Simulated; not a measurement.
# ScTe3H: one candidate of a structure search

Where does this trial cell of ScTe3H go when cell and atoms are let free?

Program: an electronic-structure code. Level of theory: DFT PBE, scalar-relativistic, plane waves, PAW. These are calculated values, not measurements.

2 further runs of the same task are left out: 1 that didn't finish, 1 set aside as unsound or not needed.

### 1 The starting structure

The structure is cubic, space group Pm-3m (No. 221). The conventional cell has a = 4.720 Å, b = 4.720 Å, c = 4.720 Å, α = 90.00°, β = 90.00°, γ = 90.00°. Sc (site symmetry m-3m) is surrounded by 6 Te at 2.36 Å. Te (site symmetry 4/mmm) has 2 Sc at 2.36 Å as nearest neighbours. Around H (site symmetry m-3m) lie 12 Te at 3.34 Å.

Structure file:

```cif
data_structure
_symmetry_space_group_name_H-M 'Pm-3m'
_symmetry_Int_Tables_number 221
_cell_length_a 4.7201
_cell_length_b 4.7201
_cell_length_c 4.7201
_cell_angle_alpha 90.000
_cell_angle_beta 90.000
_cell_angle_gamma 90.000
_cell_volume 105.16
loop_
_atom_site_label
_atom_site_type_symbol
_atom_site_symmetry_multiplicity
_atom_site_Wyckoff_symbol
_atom_site_fract_x
_atom_site_fract_y
_atom_site_fract_z
_atom_site_occupancy
Sc1 Sc 1 b 0.50000 0.50000 0.50000 1
Te1 Te 3 c 0.00000 0.50000 0.50000 1
H1 H 1 a 0.00000 0.00000 0.00000 1
```

Recipe of the guess: species swapped into a database cell of LaAlO3 (Pm-3m, No. 221), with H on the La sites, Sc on the Al sites and Te on the O sites. Lengths come from tabulated atomic sizes and are only a guess.

### 2 Probe: one point on a coarse mesh

The input, input.yaml:

```yaml
crystal:
  lattice:
    - [4.72013665, 0.0, 0.0]
    - [0.0, 4.72013665, 0.0]
    - [0.0, 0.0, 4.72013665]
  atoms:
    - { symbol: Sc, position: [0.5, 0.5, 0.5] }
    - { symbol: Te, position: [0.0, 0.5, 0.5] }
    - { symbol: Te, position: [0.5, 0.0, 0.5] }
    - { symbol: Te, position: [0.5, 0.5, 0.0] }
    - { symbol: H, position: [0.0, 0.0, 0.0] }
basis:
  ecutwfc: 420
kpoints:
  mp_grid: { grid: [4, 4, 4] }
hamiltonian:
  xc: pbe
scf:
  occupations: { method: gaussian, width: 0.1 }
  lower_state_search: "off"
output:
  forces: true
  stress: true
  eigenvalues: true
```

Launch:

```console
$ dft run input.yaml --threads 1 --pin off --max-ram 2048MiB --backend cpu --events-out ev --progress --plain --runs-dir out
```

The program printed, cut to the lines that bear on the results:

```text
[...]
SCF converged after 9 iterations
Free energy (F): -23084.513527 eV
[...]
E sigma→0 (E₀):  -23084.487291 eV
Entropy (-TS):   -0.052472 eV (-10.494 meV/atom)
Fermi energy:    11.349338 eV
[...]
--- Forces (eV/Å), atoms counted from 1 ---
  atom   1  Sc     0.00000000    -0.00000000    -0.00000000
  atom   2  Te     0.00000000     0.00000000     0.00000000
  atom   3  Te     0.00000000    -0.00000000    -0.00000000
  atom   4  Te    -0.00000000    -0.00000000     0.00000000
  atom   5  H     -0.00000000     0.00000000     0.00000000
[...]
--- Stress (GPa, compression-positive) ---
       39.065232       0.000000       0.000000
        0.000000      39.065232       0.000000
        0.000000      -0.000000      39.065232
  P = ⅓ Tr σ = 39.0652 GPa (390.652 kbar)
--- Band table (eV; the first three rows and the last of 10) ---
[...]
```

It took 2 s on 1 thread of Arm Neoverse V2, shared host; peak memory 0.35 GiB.

From the probe: pressure 39.1 GPa, largest force 0.00 eV/Å, gap on this mesh none (metal). A guess like this is first relaxed loosely on the coarse mesh.

### 3 A loose first relaxation

input.yaml: that of step 2 with these lines changed.

```diff
@@ -24 +24,6 @@
   eigenvalues: true
+relax:
+  adjacent_minimum: "off"
+  f_tol: 0.04
+  max_steps: 70
+  cell: { stress_tol: 0.4 }
```

Launch:

```console
$ dft run input.yaml --threads 1 --pin off --max-ram 2048MiB --backend cpu --events-out ev --progress --plain --runs-dir out
```

The program printed:

```text
Warning: RAYON_NUM_THREADS=1 ignored (pool sized by the plan → 1); use --threads N
Engine: dft, aarch64-unknown-linux-gnu
Pseudopotentials: kind: paw
Pseudopotential: Sc, paw, valence charge 11, recommended cutoff 420 eV (normal), Sc.paw
Pseudopotential: Te, paw, valence charge 16, recommended cutoff 420 eV (normal), Te.paw
Pseudopotential: H, paw, valence charge 1, recommended cutoff 420 eV (normal), H.paw
Functional definition: PBE
  parameter kappa = 0.804
  parameter beta = 0.06672455060314922
  exchange = pbe_x(kappa = kappa, mu = beta*pi^2/3)
  correlation = pbe_c(beta = beta)
Crystal: 5 atoms, lattice volume = 105.163 Å³
Basis set: ecut = 420 eV, 2103 PW (Γ), exchange–correlation on 64×64×64 points (8 copies of the dense FFT grid, shifted against one another)
Bands: 36, of which v1, the nominal top of the filled ones, is band 30 counted from 1 (29 counted from 0)
Symmetry: 48 space group operations
Space group: Pm-3m (ITA 221), of the structure as read, at distance tolerance 4.7e-5 Å
k-points: 10 of 64
Non-local potential: Sc, projectors of the file, l = 0: 3, l = 1: 2, l = 2: 3, l = 3: 1
Non-local potential: Te, projectors of the file, l = 0: 2, l = 1: 2, l = 2: 2, l = 3: 2
Non-local potential: H, projectors of the file, l = 0: 2, l = 1: 1
PAW form: soft (Blöchl's): semilocal exchange-correlation on the pseudo side does not see the compensation charge
PAW one-centre angular grid: Sc, 590 points (default); XC on 64 Gauss nodes
PAW one-centre angular grid: Te, 590 points (default); XC on 64 Gauss nodes
PAW one-centre angular grid: H, 110 points (default); XC on 64 Gauss nodes
Initial density: superposition of atomic densities (neutral atoms: chi_scale 0, normalization atom), corrected by the library's trained network
Initial wavefunctions: pseudopotential atomic-orbital guess
Functional: x = pbe(κ = 0.804, μ = 0.2195149727645171), c = pbe(β = 0.06672455060314922)
SCF iter   1: F=—  HF=-23084.576086 eV  |F-HF|=—  |Δ(HF+E_count)|=         —  Δρ=1.53e-2  dr2=4.20e-1  ethr=1.77e-3  ⟨swp⟩=7.4  Hψ=1516  notcnv=0
preconditioner: auto → Resta (q_TF=auto, 2.485 Å⁻¹)  ε∞=5.6  [insulator: Δε(μ)=0.207 eV  Ē_g=7.906 eV  σ=0.100 eV  W_gap=0.66  n_scr=26 (ndim 8)  ℏωp=17.0 eV  f_vac=0.000  D(μ)=6.55/eV (n_scr^D=80)  ε∞_Penn≈5.6]
SCF iter   2: F=—  HF=-23084.518920 eV  |F-HF|=—  |Δ(HF+E_count)|=   5.72e-2  Δρ=5.88e-3  dr2=5.81e-2  ethr=7.01e-4  ⟨swp⟩=1.4  Hψ=444  notcnv=0  defer=3
SCF iter   3: F=—  HF=-23084.514262 eV  |F-HF|=—  |Δ(HF+E_count)|=   4.66e-3  Δρ=2.22e-3  dr2=1.09e-2  ethr=9.68e-5  ⟨swp⟩=1.9  Hψ=368  notcnv=0  defer=3
SCF iter   4: F=—  HF=-23084.514313 eV  |F-HF|=—  |Δ(HF+E_count)|=   5.03e-5  Δρ=1.76e-3  dr2=5.95e-3  ethr=1.81e-5  ⟨swp⟩=1.9  Hψ=397  notcnv=0  defer=3
SCF iter   5: F=—  HF=-23084.513953 eV  |F-HF|=—  |Δ(HF+E_count)|=   3.60e-4  Δρ=1.16e-3  dr2=2.60e-3  ethr=9.92e-6  ⟨swp⟩=1.0  Hψ=382  notcnv=0  defer=3
SCF iter   6: F=—  HF=-23084.513714 eV  |F-HF|=—  |Δ(HF+E_count)|=   2.39e-4  Δρ=4.19e-4  dr2=3.50e-4  ethr=4.34e-6  ⟨swp⟩=1.4  Hψ=360  notcnv=0  defer=3
SCF iter   7: F=—  HF=-23084.513681 eV  |F-HF|=—  |Δ(HF+E_count)|=   3.35e-5  Δρ=1.09e-4  dr2=2.46e-5  ethr=5.84e-7  ⟨swp⟩=1.6  Hψ=362  notcnv=0  defer=3
SCF iter   8: F=—  HF=-23084.513527 eV  |F-HF|=—  |Δ(HF+E_count)|=   1.54e-4  Δρ=7.58e-6  dr2=1.22e-7  ethr=4.09e-8  ⟨swp⟩=1.9  Hψ=373  notcnv=0  defer=3
SCF iter   9: F=-23084.513527 eV  HF=-23084.513527 eV  |F-HF|=1.12e-8  |Δ(HF+E_count)|=   5.47e-9  Δρ=2.56e-6  dr2=1.54e-8  ethr=1.67e-10  ⟨swp⟩=7.6  Hψ=1346  notcnv=0
SCF 1 converged in 9 iterations: F = -23084.513527 eV  dr2 = 1.54e-8
relax step   1: F+E_penalty+E_count = -23084.51352704 eV  Δ(F+E_penalty+E_count) = +0.000e0 eV  max|allowed force component| = 1.134e-28 eV/Å  Δτ_max = 0.0000 Å  P = +39.065 GPa  Ω = 105.163 Å³  (9 SCF iters, dr2 threshold 1.00e-7 eV, accepted)
Crystal: 5 atoms, lattice volume = 121.305 Å³
Basis set: ecut = 420 eV, 2373 PW (Γ), exchange–correlation on 64×64×64 points (8 copies of the dense FFT grid, shifted against one another)
Initial density: handed on by an earlier stage of this run
Initial wavefunctions: those handed on with the density
SCF iter   1: F=—  HF=-23087.859970 eV  |F-HF|=—  |Δ(HF+E_count)|=         —  Δρ=2.48e-2  dr2=1.87e0  ethr=3.10e-3  ⟨swp⟩=8.2  Hψ=1550  notcnv=0
preconditioner: auto → LDOS  [metal: Δε(μ)=0.065 eV  Ē_g=7.703 eV  σ=0.100 eV  W_gap=0.35  n_scr=26 (ndim 8)  ℏωp=15.8 eV  f_vac=0.019  D(μ)=9.86/eV (n_scr^D=122)  β→1.0]
SCF iter   2: F=—  HF=-23087.441141 eV  |F-HF|=—  |Δ(HF+E_count)|=   4.19e-1  Δρ=9.59e-3  dr2=1.35e-1  ethr=3.10e-3  ⟨swp⟩=3.1  Hψ=589  notcnv=0  defer=4
SCF iter   3: F=—  HF=-23087.426851 eV  |F-HF|=—  |Δ(HF+E_count)|=   1.43e-2  Δρ=4.21e-3  dr2=2.28e-2  ethr=2.26e-4  ⟨swp⟩=2.0  Hψ=707  notcnv=0  defer=5
SCF iter   4: F=—  HF=-23087.423681 eV  |F-HF|=—  |Δ(HF+E_count)|=   3.17e-3  Δρ=8.07e-4  dr2=6.50e-4  ethr=3.79e-5  ⟨swp⟩=2.0  Hψ=706  notcnv=0  defer=5
SCF iter   5: F=—  HF=-23087.423580 eV  |F-HF|=—  |Δ(HF+E_count)|=   1.01e-4  Δρ=2.36e-4  dr2=2.59e-5  ethr=1.08e-6  ⟨swp⟩=2.0  Hψ=642  notcnv=0  defer=5
SCF iter   6: F=—  HF=-23087.423674 eV  |F-HF|=—  |Δ(HF+E_count)|=   9.36e-5  Δρ=4.82e-5  dr2=3.03e-6  ethr=4.32e-8  ⟨swp⟩=2.0  Hψ=659  notcnv=0  defer=5
SCF iter   7: F=-23087.423673 eV  HF=-23087.423673 eV  |F-HF|=9.51e-8  |Δ(HF+E_count)|=   4.32e-7  Δρ=1.13e-5  dr2=1.66e-7  ethr=8.33e-10  ⟨swp⟩=9.9  Hψ=1679  notcnv=0
the search or the solves at the SCF's close seem to have found levels that the self-consistency loop had missed (the run counts 1). By its estimate they hold under 1e-12 electrons; where the run keeps them, the occupations were computed again with them
SCF 2 converged in 7 iterations: F = -23087.423673 eV  dr2 = 1.66e-7
relax step   2: F+E_penalty+E_count = -23087.42367336 eV  Δ(F+E_penalty+E_count) = -2.910e0 eV  max|allowed force component| = 1.178e-29 eV/Å  Δτ_max = 0.0000 Å  P = +20.552 GPa  Ω = 121.305 Å³  energy of the carried Pulay correction = -5.130e-3 eV  (7 SCF iters, dr2 threshold 5.00e-7 eV, accepted)
Crystal: 5 atoms, lattice volume = 139.020 Å³
Basis set: ecut = 420 eV, 2721 PW (Γ), exchange–correlation on 64×64×64 points (8 copies of the dense FFT grid, shifted against one another)
iter 1 solved again at ethr=2.38e-3 eV; its pass at ethr=3.10e-3 eV (dr2=1.43e0 eV) is discarded
SCF iter   1: F=—  HF=-23089.320363 eV  |F-HF|=—  |Δ(HF+E_count)|=         —  Δρ=2.00e-2  dr2=1.43e0  ethr=2.38e-3  ⟨swp⟩=1.0  Hψ=2136  notcnv=0
preconditioner: auto → LDOS  [metal: Δε(μ)=0.036 eV  Ē_g=7.185 eV  σ=0.100 eV  W_gap=0.19  n_scr=26 (ndim 8)  ℏωp=14.8 eV  f_vac=0.040  D(μ)=13.34/eV (n_scr^D=170)  β→1.0]
SCF iter   2: F=—  HF=-23089.022842 eV  |F-HF|=—  |Δ(HF+E_count)|=   2.98e-1  Δρ=9.34e-3  dr2=2.30e-1  ethr=2.38e-3  ⟨swp⟩=3.0  Hψ=510  notcnv=0
SCF iter   3: F=—  HF=-23088.996137 eV  |F-HF|=—  |Δ(HF+E_count)|=   2.67e-2  Δρ=3.33e-3  dr2=1.73e-2  ethr=3.83e-4  ⟨swp⟩=2.2  Hψ=538  notcnv=0  defer=3
SCF iter   4: F=—  HF=-23088.995992 eV  |F-HF|=—  |Δ(HF+E_count)|=   1.44e-4  Δρ=8.75e-4  dr2=1.45e-3  ethr=2.88e-5  ⟨swp⟩=2.0  Hψ=714  notcnv=0  defer=3
SCF iter   5: F=—  HF=-23088.995804 eV  |F-HF|=—  |Δ(HF+E_count)|=   1.89e-4  Δρ=1.76e-4  dr2=3.23e-5  ethr=2.41e-6  ⟨swp⟩=2.0  Hψ=626  notcnv=0  defer=3
SCF iter   6: F=—  HF=-23088.996095 eV  |F-HF|=—  |Δ(HF+E_count)|=   2.92e-4  Δρ=5.30e-5  dr2=5.29e-6  ethr=5.39e-8  ⟨swp⟩=2.3  Hψ=579  notcnv=0  defer=3
SCF iter   7: F=-23088.996095 eV  HF=-23088.996095 eV  |F-HF|=6.13e-8  |Δ(HF+E_count)|=   1.90e-7  Δρ=9.01e-6  dr2=1.38e-7  ethr=8.33e-10  ⟨swp⟩=5.6  Hψ=1732  notcnv=0
SCF 3 converged in 7 iterations: F = -23088.996095 eV  dr2 = 1.38e-7
relax step   3: F+E_penalty+E_count = -23088.99609521 eV  Δ(F+E_penalty+E_count) = -1.572e0 eV  max|allowed force component| = 2.283e-29 eV/Å  Δτ_max = 0.0000 Å  P = +9.059 GPa  Ω = 139.020 Å³  energy of the carried Pulay correction = -9.986e-3 eV  (7 SCF iters, dr2 threshold 5.00e-7 eV, accepted)
[... 12 lines left out ...]
relax step   4: F+E_penalty+E_count = -23089.58707540 eV  Δ(F+E_penalty+E_count) = -5.910e-1 eV  max|allowed force component| = 6.546e-30 eV/Å  Δτ_max = 0.0000 Å  P = +2.021 GPa  Ω = 157.032 Å³  energy of the carried Pulay correction = -1.426e-2 eV  (7 SCF iters, dr2 threshold 5.00e-7 eV, accepted)
[... 11 lines left out ...]
relax step   5: F+E_penalty+E_count = -23089.62651379 eV  Δ(F+E_penalty+E_count) = -3.944e-2 eV  max|allowed force component| = 1.585e-29 eV/Å  Δτ_max = 0.0000 Å  P = +0.159 GPa  Ω = 163.095 Å³  energy of the carried Pulay correction = -1.558e-2 eV  (6 SCF iters, dr2 threshold 5.00e-7 eV, accepted)
[... 12 lines left out ...]
relax step   6: F+E_penalty+E_count = -23089.72885171 eV  Δ(F+E_penalty+E_count) = -1.023e-1 eV  max|allowed force component| = 1.741e-29 eV/Å  Δτ_max = 0.0000 Å  P = +1.359 GPa  Ω = 163.095 Å³  stress off target by 1.36e0 GPa  SCF on the basis re-selected at this cell (its energy is not comparable with the rows above)  (7 SCF iters)
[... 12 lines left out ...]
relax step   7: F+E_penalty+E_count = -23089.75350957 eV  Δ(F+E_penalty+E_count) = -2.466e-2 eV  max|allowed force component| = 1.410e-29 eV/Å  Δτ_max = 0.0000 Å  P = +0.416 GPa  Ω = 167.745 Å³  energy of the carried Pulay correction = -7.808e-4 eV  (6 SCF iters, dr2 threshold 5.00e-7 eV, accepted)
[... 11 lines left out ...]
relax step   8: F+E_penalty+E_count = -23089.75605937 eV  Δ(F+E_penalty+E_count) = -2.550e-3 eV  max|allowed force component| = 1.247e-29 eV/Å  Δτ_max = 0.0000 Å  P = +0.035 GPa  Ω = 169.831 Å³  energy of the carried Pulay correction = -1.139e-3 eV  (6 SCF iters, dr2 threshold 4.33e-7 eV, accepted)
iter 1 solved again at ethr=5.03e-7 eV; its pass at ethr=3.10e-3 eV (dr2=3.02e-4 eV) is discarded
SCF iter   1: F=—  HF=-23089.753994 eV  |F-HF|=—  |Δ(HF+E_count)|=         —  Δρ=2.30e-4  dr2=3.10e-6  ethr=5.03e-7  ⟨swp⟩=2.9  Hψ=2322  notcnv=0
preconditioner: auto → LDOS  [metal: Δε(μ)=0.020 eV  Ē_g=6.066 eV  σ=0.100 eV  W_gap=0.11  n_scr=32 (ndim 8)  ℏωp=13.4 eV  f_vac=0.079  D(μ)=16.60/eV (n_scr^D=202)  β→1.0]
SCF iter   2: F=—  HF=-23089.757150 eV  |F-HF|=—  |Δ(HF+E_count)|=   3.16e-3  Δρ=2.77e-5  dr2=3.16e-6  ethr=5.16e-9  ⟨swp⟩=2.5  Hψ=669  notcnv=0
SCF iter   3: F=—  HF=-23089.757150 eV  |F-HF|=—  |Δ(HF+E_count)|=   5.02e-7  Δρ=1.72e-5  dr2=1.33e-6  ethr=5.16e-9  ⟨swp⟩=1.0  Hψ=360  notcnv=0
SCF iter   4: F=—  HF=-23089.757150 eV  |F-HF|=—  |Δ(HF+E_count)|=   4.90e-7  Δρ=8.50e-6  dr2=2.49e-7  ethr=2.22e-9  ⟨swp⟩=1.2  Hψ=362  notcnv=0
SCF iter   5: F=—  HF=-23089.757150 eV  |F-HF|=—  |Δ(HF+E_count)|=   1.65e-8  Δρ=2.42e-6  dr2=2.02e-8  ethr=4.15e-10  ⟨swp⟩=2.0  Hψ=648  notcnv=0
SCF iter   6: F=-23089.757150 eV  HF=-23089.757150 eV  |F-HF|=6.69e-10  |Δ(HF+E_count)|=  3.57e-10  Δρ=6.23e-7  dr2=1.11e-9  ethr=5.33e-12  ⟨swp⟩=3.7  Hψ=1270  notcnv=0
SCF 9 converged in 6 iterations: F = -23089.757150 eV  dr2 = 1.11e-9
relax step   9: F+E_penalty+E_count = -23089.75715007 eV  Δ(F+E_penalty+E_count) = -1.091e-3 eV  max|allowed force component| = 1.281e-29 eV/Å  Δτ_max = 0.0000 Å  P = +0.033 GPa  Ω = 169.831 Å³  stress off target by 3.26e-2 GPa  SCF on the basis re-selected at this cell (its energy is not comparable with the rows above)  (6 SCF iters)
basis re-selected at this cell: Δ(F+E_penalty+E_count) = -1.091e-3 eV, ΔP = -0.002 GPa vs the last step (what re-selecting the basis moved, of the pressure what is left beyond the Pulay correction that the steps carried, after the strain that the cell walked since its last selection, with what the two solves' SCF thresholds leave and, on support functions, any second-order correction that the steps lacked; it is no measure of the basis error at this ecutwfc). This SCF's stress stands 3.26e-2 GPa from its target on what of the cell is left free (relax.cell.stress_tol is 4.00e-1 GPa) and its largest allowed force component is 1.28e-29 eV/Å (relax.f_tol is 4.00e-2 eV/Å): within both
SCF converged after 6 iterations
Free energy (F): -23089.757150 eV
Harris-Foulkes:  -23089.757150 eV  (|F-HF|=6.69e-10)
Internal energy: -23089.674162 eV  (E = F + TS)
E sigma→0 (E₀):  -23089.715656 eV
Entropy (-TS):   -0.082988 eV (-16.598 meV/atom)
Fermi energy:    4.721033 eV
--- Per-component energies (eV) ---
  E_band       = -1170.665372
  E_kinetic    = 812.488723
  E_local      = -6480.807475  (includes V_loc(G=0)·N_el)
  E_nonlocal   = -847.094475
  E_hartree    = 3524.839085
  E_xc         = -482.247578
  E_vxc        = -447.814247  (∫ρ·V_xc dr)
  E_paw        = -14943.160946  (= ΣΔE_a)
  E_vpaw       = -1257.113988  (= ΣTr[D̂ρ^β])
  E_aug_tail   = -0.001520  (compensation charges beyond the density's cutoff)
  E_ewald      = -4673.689976
  E_smearing   = -0.082988  (= −TS)
  E_closure    = -0.000000  (closes the sum)
  Σ components = -23089.757150   (vs F -23089.757150, Δ=0.00e0)
--- Forces (eV/Å), atoms counted from 1 ---
  atom   1  Sc     0.00000000     0.00000000    -0.00000000
  atom   2  Te    -0.00000000    -0.00000000     0.00000000
  atom   3  Te     0.00000000    -0.00000000    -0.00000000
  atom   4  Te     0.00000000    -0.00000000     0.00000000
  atom   5  H     -0.00000000     0.00000000    -0.00000000
  max |Σ_I F_I| component: 1.10e-29 eV/Å
--- Stress (GPa, compression-positive) ---
        0.032640      -0.000000      -0.000000
       -0.000000       0.032640      -0.000000
       -0.000000      -0.000000       0.032640
  P = ⅓ Tr σ = 0.0326 GPa (0.326 kbar)
--- Band table (eV; the first three rows and the last of 10) ---
  k-point 0: bands = ["-44.4972", "-31.8365", "-31.8365", "-31.8358", "-31.8358", "-31.8358", "-31.8328", "-31.7604", "-31.7604", "-31.7604", "-31.7563", "-31.7563", "-31.7563", "-31.7522", "-31.7522", "-31.7522", "-23.1822", "-23.1822", "-23.1822", "-6.6472", "-5.3494", "-5.3494", "1.6866", "1.6866", "1.6866", "4.2073", "4.2371", "4.2371", "4.2371", "5.0048", "5.0048", "5.0048", "6.0337", "6.0337", "6.0337", "7.3301"]
  k-point 1: bands = ["-44.4970", "-31.8365", "-31.8360", "-31.8358", "-31.8358", "-31.8358", "-31.8333", "-31.7604", "-31.7592", "-31.7592", "-31.7587", "-31.7563", "-31.7563", "-31.7534", "-31.7534", "-31.7522", "-23.1820", "-23.1820", "-23.1787", "-6.4911", "-5.4652", "-5.3413", "1.6354", "1.8516", "1.8516", "3.5982", "3.6862", "3.6862", "4.0437", "4.7696", "4.7696", "4.7978", "6.0496", "6.9140", "6.9140", "7.3392"]
  k-point 2: bands = ["-44.4968", "-31.8365", "-31.8358", "-31.8358", "-31.8358", "-31.8352", "-31.8340", "-31.7610", "-31.7604", "-31.7564", "-31.7564", "-31.7563", "-31.7563", "-31.7563", "-31.7563", "-31.7522", "-23.1817", "-23.1817", "-23.1753", "-6.2726", "-5.6445", "-5.3332", "1.7120", "2.1185", "2.1185", "2.7819", "3.1030", "3.1030", "3.8707", "4.7446", "4.7446", "5.0112", "6.0656", "7.3457", "7.5313", "7.5313"]
  k-point 9: bands = ["-44.4961", "-31.8370", "-31.8353", "-31.8353", "-31.8353", "-31.8352", "-31.8352", "-31.7627", "-31.7627", "-31.7627", "-31.7556", "-31.7556", "-31.7556", "-31.7555", "-31.7555", "-31.7555", "-23.1741", "-23.1741", "-23.1741", "-5.5755", "-5.5755", "-5.5755", "-0.0476", "1.7364", "1.7364", "1.7364", "2.5649", "2.5649", "4.1548", "5.5767", "5.5767", "5.5767", "7.6351", "7.6351", "7.6351", "10.4844"]
--- Relaxed structure (7 steps of the walk, 7 accepted, 2 SCFs on fresh bases) ---
  F+E_penalty+E_count = -23089.75715007 eV   max|allowed force component| = 1.281e-29 eV/Å   (the final SCF, on the basis selected at the relaxed cell)
  cell:  # Å, volume = 169.8306 Å³
    - [5.537818152755926, 8.726870060504662e-33, -1.7333369499485126e-33]
    - [2.4996965736526e-33, 5.537818152755925, 2.5679065925163143e-34]
    - [-4.49383653690355e-34, 2.5679065925163143e-34, 5.537818152755925]
  atoms:
    - { symbol: Sc, position: [0.5, 0.5, 0.5] }
    - { symbol: Te, position: [-1.2591371559141743e-36, 0.5, 0.5] }
    - { symbol: Te, position: [0.5, 3.4798938300919086e-37, 0.5] }
    - { symbol: Te, position: [0.5, 0.5, 3.453329758510242e-38] }
    - { symbol: H, position: [3.2833196726595565e-36, -1.3680498650405392e-37, 3.7853806891799076e-38] }
```

It took 24 s on 1 thread of Arm Neoverse V2, shared host; peak memory 0.42 GiB.

Relaxation path:

```csv
step,E - E(step 1) (eV/cell),largest force component (eV/Å),pressure (GPa),volume (Å³)
1,0.0000,0.0000,39.07,105.16
2,-2.9101,0.0000,20.55,121.31
3,-4.4826,0.0000,9.06,139.02
4,-5.0735,0.0000,2.02,157.03
5,-5.1130,0.0000,0.16,163.10
6,-5.2153,0.0000,1.36,163.10
7,-5.2400,0.0000,0.42,167.74
8,-5.2425,0.0000,0.03,169.83
9,-5.2436,0.0000,0.03,169.83
```

Step 1 is the start. Steps 6, 9 each repeat the geometry before them on a plane-wave basis chosen anew, so the energy can jump there without any move.

|  | before | after | change |
| --- | --- | --- | --- |
| a (Å) | 4.720 | 5.538 | +17.3 % |
| b (Å) | 4.720 | 5.538 | +17.3 % |
| c (Å) | 4.720 | 5.538 | +17.3 % |
| volume (Å³/atom) | 21.03 | 33.97 | +61.5 % |
| shortest distance (Å) | 2.360 | 2.769 | +17.3 % |
| space group (0.01 Å) | Pm-3m | Pm-3m | same |

The run keeps the 48 symmetry operations of the start, so it could not have lowered the symmetry.

(Continued in part 2 of 2.)
